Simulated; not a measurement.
# An O vacancy in spinel ZnGa2O4, 55 atoms, charge 0, part 2 of 2

PAW.

**4. The band**

Input file in.yaml:

```yaml
crystal:
  lattice:
    - [8.340016, 0.000000, 0.000000]
    - [0.000000, 8.340016, 0.000000]
    - [0.000000, 0.000000, 8.340016]
  atoms:
    - { symbol: Zn, position: [0.875525, 0.375621, 0.373586] }
    - { symbol: Zn, position: [0.376076, 0.875007, 0.373645] }
    - { symbol: Zn, position: [0.375899, 0.375404, 0.874549] }
    - { symbol: Zn, position: [0.125698, 0.125211, 0.124039] }
    - { symbol: Zn, position: [0.875033, 0.874548, 0.874300] }
    - { symbol: Zn, position: [0.602767, 0.602240, 0.146563] }
    - { symbol: Zn, position: [0.625853, 0.125123, 0.624534] }
    - { symbol: Zn, position: [0.125613, 0.625322, 0.624536] }
    - { symbol: Ga, position: [0.500953, 0.997240, 0.000454] }
    - { symbol: Ga, position: [0.750975, 0.249649, 0.998927] }
    - { symbol: Ga, position: [0.749414, 0.997006, 0.248786] }
    - { symbol: Ga, position: [0.997746, 0.500438, 0.000541] }
    - { symbol: Ga, position: [0.250047, 0.750517, 0.998884] }
    - { symbol: Ga, position: [0.000699, 0.000199, 0.498690] }
    - { symbol: Ga, position: [0.502310, 0.501807, 0.498120] }
    - { symbol: Ga, position: [0.251023, 0.250596, 0.498475] }
    - { symbol: Ga, position: [0.253446, 0.502265, 0.247038] }
    - { symbol: Ga, position: [0.502662, 0.252564, 0.247103] }
    - { symbol: Ga, position: [0.750737, 0.750241, 0.499250] }
    - { symbol: Ga, position: [0.250957, 0.000397, 0.748893] }
    - { symbol: Ga, position: [0.749522, 0.500501, 0.752132] }
    - { symbol: Ga, position: [0.997537, 0.748864, 0.248829] }
    - { symbol: Ga, position: [0.000871, 0.250473, 0.748916] }
    - { symbol: Ga, position: [0.500985, 0.748988, 0.752110] }
    - { symbol: O, position: [0.511350, 0.013648, 0.238466] }
    - { symbol: O, position: [0.740050, 0.238198, 0.238032] }
    - { symbol: O, position: [0.512193, 0.237864, 0.009550] }
    - { symbol: O, position: [0.739134, 0.011111, 0.010566] }
    - { symbol: O, position: [0.014281, 0.510855, 0.238465] }
    - { symbol: O, position: [0.238672, 0.739661, 0.238010] }
    - { symbol: O, position: [0.011578, 0.738643, 0.010567] }
    - { symbol: O, position: [0.238384, 0.511740, 0.009485] }
    - { symbol: O, position: [0.012162, 0.011694, 0.737549] }
    - { symbol: O, position: [0.240064, 0.239570, 0.736749] }
    - { symbol: O, position: [0.012926, 0.239506, 0.509675] }
    - { symbol: O, position: [0.239978, 0.012476, 0.509678] }
    - { symbol: O, position: [0.264795, 0.264281, 0.259371] }
    - { symbol: O, position: [0.490865, 0.264255, 0.485076] }
    - { symbol: O, position: [0.264736, 0.490390, 0.485117] }
    - { symbol: O, position: [0.511354, 0.510839, 0.736261] }
    - { symbol: O, position: [0.738992, 0.738505, 0.738002] }
    - { symbol: O, position: [0.511756, 0.739190, 0.511104] }
    - { symbol: O, position: [0.739666, 0.511288, 0.511068] }
    - { symbol: O, position: [0.758316, 0.757781, 0.260933] }
    - { symbol: O, position: [0.988589, 0.988076, 0.259992] }
    - { symbol: O, position: [0.989414, 0.761387, 0.487870] }
    - { symbol: O, position: [0.761883, 0.988922, 0.487836] }
    - { symbol: O, position: [0.762122, 0.261459, 0.760238] }
    - { symbol: O, position: [0.988522, 0.489057, 0.761099] }
    - { symbol: O, position: [0.989539, 0.261432, 0.987813] }
    - { symbol: O, position: [0.758388, 0.488300, 0.991692] }
    - { symbol: O, position: [0.261945, 0.761641, 0.760234] }
    - { symbol: O, position: [0.489553, 0.988021, 0.761082] }
    - { symbol: O, position: [0.488813, 0.757835, 0.991710] }
    - { symbol: O, position: [0.261950, 0.989058, 0.987799] }
  symmetry: { detect: false }
kpoints:
  mp_grid: { grid: [1, 1, 1], shift: [0.25, 0.25, 0.25] }
hamiltonian:
  xc: pbesol
scf:
  occupations: { method: fermi_dirac, width: 0.01 }
neb:
  images: 5
  f_tol: 0.06
  max_iterations: 90
  relax_end_points: true
  final_atoms:
    - { symbol: Zn, position: [0.875525, 0.375621, 0.373586] }
    - { symbol: Zn, position: [0.376076, 0.875007, 0.373645] }
    - { symbol: Zn, position: [0.375899, 0.375404, 0.874549] }
    - { symbol: Zn, position: [0.125698, 0.125211, 0.124039] }
    - { symbol: Zn, position: [0.875033, 0.874548, 0.874300] }
    - { symbol: Zn, position: [0.602767, 0.602240, 0.146563] }
    - { symbol: Zn, position: [0.625853, 0.125123, 0.624534] }
    - { symbol: Zn, position: [0.125613, 0.625322, 0.624536] }
    - { symbol: Ga, position: [0.500953, 0.997240, 0.000454] }
    - { symbol: Ga, position: [0.750975, 0.249649, 0.998927] }
    - { symbol: Ga, position: [0.749414, 0.997006, 0.248786] }
    - { symbol: Ga, position: [0.997746, 0.500438, 0.000541] }
    - { symbol: Ga, position: [0.250047, 0.750517, 0.998884] }
    - { symbol: Ga, position: [0.000699, 0.000199, 0.498690] }
    - { symbol: Ga, position: [0.502310, 0.501807, 0.498120] }
    - { symbol: Ga, position: [0.251023, 0.250596, 0.498475] }
    - { symbol: Ga, position: [0.253446, 0.502265, 0.247038] }
    - { symbol: Ga, position: [0.502662, 0.252564, 0.247103] }
    - { symbol: Ga, position: [0.750737, 0.750241, 0.499250] }
    - { symbol: Ga, position: [0.250957, 0.000397, 0.748893] }
    - { symbol: Ga, position: [0.749522, 0.500501, 0.752132] }
    - { symbol: Ga, position: [0.997537, 0.748864, 0.248829] }
    - { symbol: Ga, position: [0.000871, 0.250473, 0.748916] }
    - { symbol: Ga, position: [0.500985, 0.748988, 0.752110] }
    - { symbol: O, position: [0.511350, 0.013648, 0.238466] }
    - { symbol: O, position: [0.740050, 0.238198, 0.238032] }
    - { symbol: O, position: [0.512193, 0.237864, 0.009550] }
    - { symbol: O, position: [0.739134, 0.011111, 0.010566] }
    - { symbol: O, position: [0.014281, 0.510855, 0.238465] }
    - { symbol: O, position: [0.238672, 0.739661, 0.238010] }
    - { symbol: O, position: [0.011578, 0.738643, 0.010567] }
    - { symbol: O, position: [0.238384, 0.511740, 0.009485] }
    - { symbol: O, position: [0.012162, 0.011694, 0.737549] }
    - { symbol: O, position: [0.240064, 0.239570, 0.736749] }
    - { symbol: O, position: [0.012926, 0.239506, 0.509675] }
    - { symbol: O, position: [0.239978, 0.012476, 0.509678] }
    - { symbol: O, position: [0.264795, 0.264281, 0.259371] }
    - { symbol: O, position: [0.490865, 0.264255, 0.485076] }
    - { symbol: O, position: [0.264736, 0.490390, 0.485117] }
    - { symbol: O, position: [0.511354, 0.510839, 0.736261] }
    - { symbol: O, position: [0.738992, 0.738505, 0.738002] }
    - { symbol: O, position: [0.488690, 0.488690, 0.261310] }
    - { symbol: O, position: [0.739666, 0.511288, 0.511068] }
    - { symbol: O, position: [0.758316, 0.757781, 0.260933] }
    - { symbol: O, position: [0.988589, 0.988076, 0.259992] }
    - { symbol: O, position: [0.989414, 0.761387, 0.487870] }
    - { symbol: O, position: [0.761883, 0.988922, 0.487836] }
    - { symbol: O, position: [0.762122, 0.261459, 0.760238] }
    - { symbol: O, position: [0.988522, 0.489057, 0.761099] }
    - { symbol: O, position: [0.989539, 0.261432, 0.987813] }
    - { symbol: O, position: [0.758388, 0.488300, 0.991692] }
    - { symbol: O, position: [0.261945, 0.761641, 0.760234] }
    - { symbol: O, position: [0.489553, 0.988021, 0.761082] }
    - { symbol: O, position: [0.488813, 0.757835, 0.991710] }
    - { symbol: O, position: [0.261950, 0.989058, 0.987799] }
```

Run with:

```sh
> dft run in.yaml --threads 8 --pin off --max-ram 118750MiB --runs-dir r --events-out ev --progress --plain --backend cuda --devices 0, --max-vram 170GiB
```

The program printed:

```text
Pseudopotentials: kind: paw
Functional definition: PBEsol
  exchange = pbesol_x
  correlation = pbesol_c
parallel-image band execution: 3 concurrent image workers
NEB image 0
Crystal: 55 atoms, lattice volume = 580.097 Å³
Basis set: ecut = 420 eV, 11363 PW (Γ), exchange–correlation on 120×120×120 points (8 copies of the dense FFT grid, shifted against one another)
Bands: 300, of which v1, the nominal top of the filled ones, is band 245 counted from 1 (244 counted from 0)
Symmetry: 1 space group operations
k-points: 1
Non-local potential: Zn, projectors of the file, l = 0: 2, l = 1: 2, l = 2: 3, l = 3: 1
Non-local potential: Ga, projectors of the file, l = 0: 2, l = 1: 2, l = 2: 3, l = 3: 1
Non-local potential: O, projectors of the file, l = 0: 2, l = 1: 2, l = 2: 1
PAW form: soft (Blöchl's): semilocal exchange-correlation on the pseudo side does not see the compensation charge
PAW frozen core: Zn, regenerated for the run's functional, and the local potential with it (the file was generated under x = pbe(κ = 0.804, μ = 0.2195149727645171), c = pbe(β = 0.06672455060314922))
PAW frozen core: Ga, regenerated for the run's functional, and the local potential with it (the file was generated under x = pbe(κ = 0.804, μ = 0.2195149727645171), c = pbe(β = 0.06672455060314922))
PAW frozen core: O, regenerated for the run's functional, and the local potential with it (the file was generated under x = pbe(κ = 0.804, μ = 0.2195149727645171), c = pbe(β = 0.06672455060314922))
PAW one-centre angular grid: Zn, 590 points (default); XC on 64 Gauss nodes
PAW one-centre angular grid: Ga, 590 points (default); XC on 64 Gauss nodes
PAW one-centre angular grid: O, 110 points (default); XC on 64 Gauss nodes
Initial density: superposition of atomic densities (neutral atoms: chi_scale 0, normalization atom), corrected by the library's trained network
Initial wavefunctions: pseudopotential atomic-orbital guess
Functional: x = pbesol(κ = 0.804, μ = 0.12345679012345678), c = pbesol(β = 0.046)
SCF iter   1: F=—  HF=-103544.904776 eV  |F-HF|=—  |Δ(HF+E_count)|=         —  Δρ=1.74e-2  dr2=1.34e0  ethr=1.77e-3  ⟨swp⟩=6.0  Hψ=1150  notcnv=0  defer=4
preconditioner: auto → Resta (q_TF=auto, 2.653 Å⁻¹)  ε∞=5.4  [insulator: Δε(μ)=2.255 eV  Ē_g=16.317 eV  σ=0.010 eV  W_gap=1.00  n_scr=178 (ndim 8)  ℏωp=34.1 eV  f_vac=0.023  D(μ)=0.00/eV (n_scr^D=0)  ε∞_Penn≈5.4]
SCF iter   2: F=—  HF=-103544.524013 eV  |F-HF|=—  |Δ(HF+E_count)|=   3.81e-1  Δρ=2.52e-3  dr2=2.31e-2  ethr=2.74e-4  ⟨swp⟩=2.0  Hψ=565  notcnv=0  defer=51
[... 6 lines of SCF cycles left out ...]
SCF iter   9: F=—  HF=-103544.523224 eV  |F-HF|=—  |Δ(HF+E_count)|=   4.01e-8  Δρ=5.34e-6  dr2=1.26e-7  ethr=8.75e-11  ⟨swp⟩=2.0  Hψ=493  notcnv=0  defer=51
SCF iter  10: F=-103544.523224 eV  HF=-103544.523224 eV  |F-HF|=1.78e-8  |Δ(HF+E_count)|=  9.75e-10  Δρ=2.53e-6  dr2=2.94e-8  ethr=2.04e-11  ⟨swp⟩=4.0  Hψ=901  notcnv=0
SCF 1 converged in 10 iterations: F = -103544.523224 eV  dr2 = 2.94e-8
NSCF: frozen V_eff on 1 k-points
NEB image 6
[... 3 lines left out ...]
[... 4 lines of SCF cycles left out ...]
[... 2 lines left out ...]
NSCF: frozen V_eff on 1 k-points
NEB end point (image 0): max|allowed force component| = 9.858e-3 eV/Å (the criterion of neb.relax_end_points is 1.200e-2)
NEB end point (image 6): max|allowed force component| = 4.187e0 eV/Å (the criterion of neb.relax_end_points is 1.200e-2)
NEB image 0, for its relaxation
[... 2 lines left out ...]
[... from here the SCF cycle lines were not kept, up to the last twenty ...]
[... 1 line left out ...]
NEB image 0
NSCF: frozen V_eff on 1 k-points
NEB end point (image 0): relaxed in 3 SCF iterations, 0.000000 eV lower, largest move of an atom 0.000 Å; not tested for a saddle point
NEB image 6, for its relaxation
[... 1 line left out ...]
NEB image 6, for its relaxation
[... 1 line left out ...]
NEB image 6, for its relaxation
[... 1 line left out ...]
NEB image 6, for its relaxation
[... 1 line left out ...]
NEB image 6, for its relaxation
[... 1 line left out ...]
NEB image 6, for its relaxation
[... 22 lines left out ...]
SCF converged after 8 iterations
Free energy (F): -103542.213920 eV
Harris-Foulkes:  -103542.213920 eV  (|F-HF|=1.72e-9)
Internal energy: -103542.213920 eV  (E = F + TS)
E sigma→0 (E₀):  -103542.213920 eV
Fermi energy:    11.190255 eV
--- Per-component energies (eV) ---
  E_band       = 76.093363
  E_kinetic    = 8348.468211
  E_local      = -51787.423419  (includes V_loc(G=0)·N_el)
  E_nonlocal   = 13408.425396
  E_hartree    = 22746.242139
  E_xc         = -4415.229403
  E_vxc        = -4223.539338  (∫ρ·V_xc dr)
  E_paw        = -50423.413857  (= ΣΔE_a)
  E_vpaw       = -11162.394681  (= ΣTr[D̂ρ^β])
  E_aug_tail   = 0.072443  (compensation charges beyond the density's cutoff)
  E_ewald      = -41440.635839
  E_core_change = 21.280410  (= ΣΔE_core)
  E_smearing   = -0.000000  (= −TS)
  E_closure    = -0.000000  (closes the sum)
  Σ components = -103542.213920   (vs F -103542.213920, Δ=0.00e0)
--- Forces (eV/Å), atoms counted from 1 ---
  atom   1  Zn     0.00184566     0.00382264     0.00730222
  atom   2  Zn    -0.00134934    -0.01540003    -0.01909772
[... 3 atoms left out ...]
  atom   6  Zn     0.00123748     0.01906715     0.01521909
[... 8 atoms left out ...]
  atom  15  Ga    -0.00013359     0.01521750    -0.01523721
  atom  16  Ga     0.00853925     0.02241336    -0.02951715
  atom  17  Ga     0.03196592     0.04571019     0.01490098
  atom  18  Ga     0.01862683     0.02172343    -0.01204963
  atom  19  Ga    -0.03223765    -0.01497732    -0.04577154
[... 1 atom left out ...]
  atom  21  Ga    -0.00838286     0.02954849    -0.02225004
  atom  22  Ga     0.00007709    -0.02853971     0.02842902
[... 2 atoms left out ...]
  atom  25  O      0.00475072    -0.03345285     0.00944465
[... 1 atom left out ...]
  atom  27  O     -0.00804228     0.00686456     0.00123380
[... 1 atom left out ...]
  atom  29  O     -0.01650698     0.02891717    -0.01858610
[... 7 atoms left out ...]
  atom  37  O     -0.01676167    -0.01392311    -0.01074650
  atom  38  O      0.00444334    -0.01662531    -0.00033356
  atom  39  O     -0.00980465    -0.00604985     0.01610157
[... 2 atoms left out ...]
  atom  42  O      0.00010856     0.00611870    -0.00572854
[... 3 atoms left out ...]
  atom  46  O      0.01655617     0.01853500    -0.02888861
[... 9 atoms left out ...]
  max |Σ_I F_I| component: 1.88e-5 eV/Å
--- Band table (eV) ---
[... 1 line left out ...]
--- NEB band (7 images, 8 band iterations, 759 SCF iterations, 62 more in tests of the images' electronic states and relaxations of end points) ---
  forward barrier  = 2.309304 eV
  backward barrier = 2.309319 eV
  lagrangian_above_aufbau_ev (what the smearing adds, to first order; not taken off the barriers): saddle image -0.000000 eV, end points -0.000000 and -0.000000 eV
  climbing image's point = a first-order saddle point (lowest curvatures found: -6.22 and 0.71 eV/Å²)
  energies are F+E_penalty+E_count in eV, relative to image 0
  image     s (Å)  Δ vs image 0  max|band force component| (eV/Å)
      0    0.0000      0.000000                                 —
      1    0.5767      0.571416                          2.549e-2
      2    1.1533      1.516223                          4.120e-2
  *   3    1.7299      2.309304                          4.575e-2
      4    2.3065      1.516241                          4.127e-2
      5    2.8831      0.571367                          2.580e-2
      6    3.4598     -0.000015                                 —
  saddle-point geometry (image 3):
  cell:  # Å, volume = 580.0970 Å³
    - [8.340016, 0.0, 0.0]
    - [0.0, 8.340016, 0.0]
    - [0.0, 0.0, 8.340016]
  atoms:
    - { symbol: Zn, position: [0.8750391007709393, 0.37346488284514495, 0.37542215017085856] }
    - { symbol: Zn, position: [0.383426645615765, 0.8573404983010744, 0.3774625902624643] }
[... 3 atoms left out ...]
    - { symbol: Zn, position: [0.6170333585036197, 0.6218048803543088, 0.14196001982035544] }
[... 8 atoms left out ...]
    - { symbol: Ga, position: [0.5002347744982943, 0.4887775738879125, 0.5105060634440782] }
[... 1 atom left out ...]
    - { symbol: Ga, position: [0.24275982766759518, 0.5062220422593849, 0.25549715880318213] }
    - { symbol: Ga, position: [0.4977491494265106, 0.23686921803407018, 0.24926982965356864] }
[... 8 atoms left out ...]
    - { symbol: O, position: [0.5107314629958074, 0.23839668267988215, 0.011474585805459153] }
[... 9 atoms left out ...]
    - { symbol: O, position: [0.265126423379336, 0.2666530901505133, 0.2601847098691496] }
    - { symbol: O, position: [0.49106978885308444, 0.26135042209435605, 0.4848224281474064] }
    - { symbol: O, position: [0.2586028759799586, 0.48282436591607797, 0.4896062220901971] }
[... 2 atoms left out ...]
    - { symbol: O, position: [0.5002117090750644, 0.6461272618071391, 0.3531479459191663] }
[... 13 atoms left out; the next input holds them all, rounded ...]
```

Run time: 23 s. Hardware: 1 × NVIDIA GB200 with 8 threads of Arm Neoverse-V2, shared host; peak host memory 2.3 GiB.

The converged band, image by image:

```tsv
image	path (Å)	energy (eV)	O42: x	y	z (Å)
0	0.00	0.000	4.268	6.165	4.263
1	0.58	0.571	4.323	5.956	3.809
2	1.15	1.516	4.314	5.697	3.321
3	1.73	2.309	4.172	5.389	2.945
4	2.31	1.516	4.030	5.013	2.637
5	2.88	0.571	4.021	4.524	2.378
6	3.46	0.000	4.075	4.072	2.169
```

At the highest image the nearest atoms to O42 are Ga15 at 1.86 Å, Zn2 at 2.02 Å, Zn6 at 2.02 Å, Ga17 at 2.58 Å, Ga19 at 2.58 Å.

The barrier read from these images is 2.31 eV, at the single k point (¼, ¼, ¼) in a cell of 55 atoms.

**5. Single point with HSE06**

Input file in.yaml:

```yaml
crystal:
  lattice:
    - [8.340016, 0.000000, 0.000000]
    - [0.000000, 8.340016, 0.000000]
    - [0.000000, 0.000000, 8.340016]
  atoms:
    - { symbol: Zn, position: [0.875039, 0.373465, 0.375422] }
    - { symbol: Zn, position: [0.383427, 0.857340, 0.377463] }
    - { symbol: Zn, position: [0.372174, 0.374579, 0.878373] }
    - { symbol: Zn, position: [0.126927, 0.127174, 0.122778] }
    - { symbol: Zn, position: [0.873537, 0.876511, 0.872111] }
    - { symbol: Zn, position: [0.617033, 0.621805, 0.141960] }
    - { symbol: Zn, position: [0.628287, 0.120910, 0.624710] }
    - { symbol: Zn, position: [0.125433, 0.623859, 0.625825] }
    - { symbol: Ga, position: [0.500231, 0.999039, 0.000252] }
    - { symbol: Ga, position: [0.749115, 0.251594, 0.999974] }
    - { symbol: Ga, position: [0.752962, 0.000736, 0.248272] }
    - { symbol: Ga, position: [0.998113, 0.500593, 0.001766] }
    - { symbol: Ga, position: [0.247495, 0.751019, 0.998552] }
    - { symbol: Ga, position: [0.002356, 0.997522, 0.498689] }
    - { symbol: Ga, position: [0.500235, 0.488778, 0.510506] }
    - { symbol: Ga, position: [0.247623, 0.245973, 0.499241] }
    - { symbol: Ga, position: [0.242760, 0.506222, 0.255497] }
    - { symbol: Ga, position: [0.497749, 0.236869, 0.249270] }
    - { symbol: Ga, position: [0.757732, 0.743792, 0.493077] }
    - { symbol: Ga, position: [0.251353, 0.999310, 0.747688] }
    - { symbol: Ga, position: [0.752842, 0.500041, 0.753312] }
    - { symbol: Ga, position: [0.000228, 0.755465, 0.243818] }
    - { symbol: Ga, position: [0.000234, 0.248991, 0.750293] }
    - { symbol: Ga, position: [0.502718, 0.750006, 0.762447] }
    - { symbol: O, position: [0.511532, 0.006797, 0.238945] }
    - { symbol: O, position: [0.736078, 0.240102, 0.238985] }
    - { symbol: O, position: [0.510731, 0.238397, 0.011475] }
    - { symbol: O, position: [0.738663, 0.012650, 0.009778] }
    - { symbol: O, position: [0.009107, 0.511231, 0.239008] }
    - { symbol: O, position: [0.229195, 0.743288, 0.234029] }
    - { symbol: O, position: [0.009769, 0.738403, 0.004706] }
    - { symbol: O, position: [0.240321, 0.512864, 0.015207] }
    - { symbol: O, position: [0.012385, 0.010600, 0.736912] }
    - { symbol: O, position: [0.239692, 0.237963, 0.737790] }
    - { symbol: O, position: [0.010938, 0.235655, 0.511079] }
    - { symbol: O, position: [0.244075, 0.006810, 0.508395] }
    - { symbol: O, position: [0.265126, 0.266653, 0.260185] }
    - { symbol: O, position: [0.491070, 0.261350, 0.484822] }
    - { symbol: O, position: [0.258603, 0.482824, 0.489606] }
    - { symbol: O, position: [0.509398, 0.514472, 0.737936] }
    - { symbol: O, position: [0.735332, 0.739102, 0.732630] }
    - { symbol: O, position: [0.500212, 0.646127, 0.353148] }
    - { symbol: O, position: [0.741861, 0.509688, 0.516458] }
    - { symbol: O, position: [0.771259, 0.765251, 0.256013] }
    - { symbol: O, position: [0.990688, 0.994576, 0.260881] }
    - { symbol: O, position: [0.991369, 0.760279, 0.488059] }
    - { symbol: O, position: [0.760142, 0.984075, 0.486428] }
    - { symbol: O, position: [0.760774, 0.261494, 0.761320] }
    - { symbol: O, position: [0.989527, 0.488207, 0.763631] }
    - { symbol: O, position: [0.988082, 0.262372, 0.988683] }
    - { symbol: O, position: [0.756389, 0.490888, 0.992477] }
    - { symbol: O, position: [0.264395, 0.760299, 0.759184] }
    - { symbol: O, position: [0.489736, 0.987796, 0.760887] }
    - { symbol: O, position: [0.488931, 0.760340, 0.992507] }
    - { symbol: O, position: [0.261801, 0.989509, 0.986632] }
  symmetry: { detect: false }
kpoints:
  mp_grid: { grid: [1, 1, 1], shift: [0.25, 0.25, 0.25] }
hamiltonian:
  xc: hse06
scf:
  occupations: { method: fermi_dirac, width: 0.01 }
output:
  forces: true
  eigenvalues: true
  populations: true
  eigenstates: { kpoints: [[0.25, 0.25, 0.25]], e_range: [-6.0, 6.0], localisation: true }
```

Run with:

```sh
> dft run in.yaml --threads 8 --pin off --max-ram 118750MiB --runs-dir r --events-out ev --progress --plain --backend cuda --devices 0, --max-vram 170GiB
```

From the report of the run (the log itself wasn't saved):

```tsv
item	value
plane waves	11363
k points	1
bands	300
electrons	490
SCF iterations	22
outer exchange loops	3
free energy (eV)	-104689.5058
E at zero smearing (eV)	-104689.5058
Fermi energy (eV)	11.468
largest force (eV/Å)	0.374 on atom 44
```

It took 11 s on 1 × NVIDIA GB200 with 8 threads of Arm Neoverse-V2, shared host; peak host memory 2.7 GiB.

The program warns that the k points sampled are too few to trust the gap.

Spacing of the frontier levels at the single k point (¼, ¼, ¼): 1.32 eV (10.810 to 12.127 eV).

Frontier states and how far they spread:

```tsv
level (eV)	spin	filling	atoms sharing it	main element	its share	largest atom
0.00	both	2.00	27.0	O	0.50	–
1.32	both	0.00	19.7	O	0.51	Ga18 (0.11)
```

**6. What came out**

The summary covers parts 1 to 2.

| level | time | top filled to lowest empty (eV) |
| --- | --- | --- |
| PBEsol, relaxation | 4.4 s (GPU) | 2.29 |
| HSE06 | 11 s (GPU) | 3.40 |
| HSE06, at the band's top | 11 s (GPU) | 1.32 |

```
                   quantity                             value
                 relaxation  7 recorded steps, 0.66 eV gained
              largest shift                      0.33 Å (Zn6)
barrier forwards, backwards                     2.31, 2.31 eV
                       jump                       O by 2.97 Å
            band iterations                                 8
    top less start by HSE06                           2.95 eV
```

**Reading.** The relaxation lowers the energy by 0.66 eV; the largest shift is 0.33 Å (Zn6). The PBEsol barrier is 2.31 eV forwards and 2.31 eV back, about 89 times kT at 300 K. The cell's size and k points aren't converged for it. The top is a first-order saddle. On the same two geometries HSE06 gives 2.95 eV. At the same k points, PBEsol gives a spacing 1.10 eV smaller than the 3.40 eV of HSE06. In a defect cell this spacing can involve defect levels, so it need not be the gap.
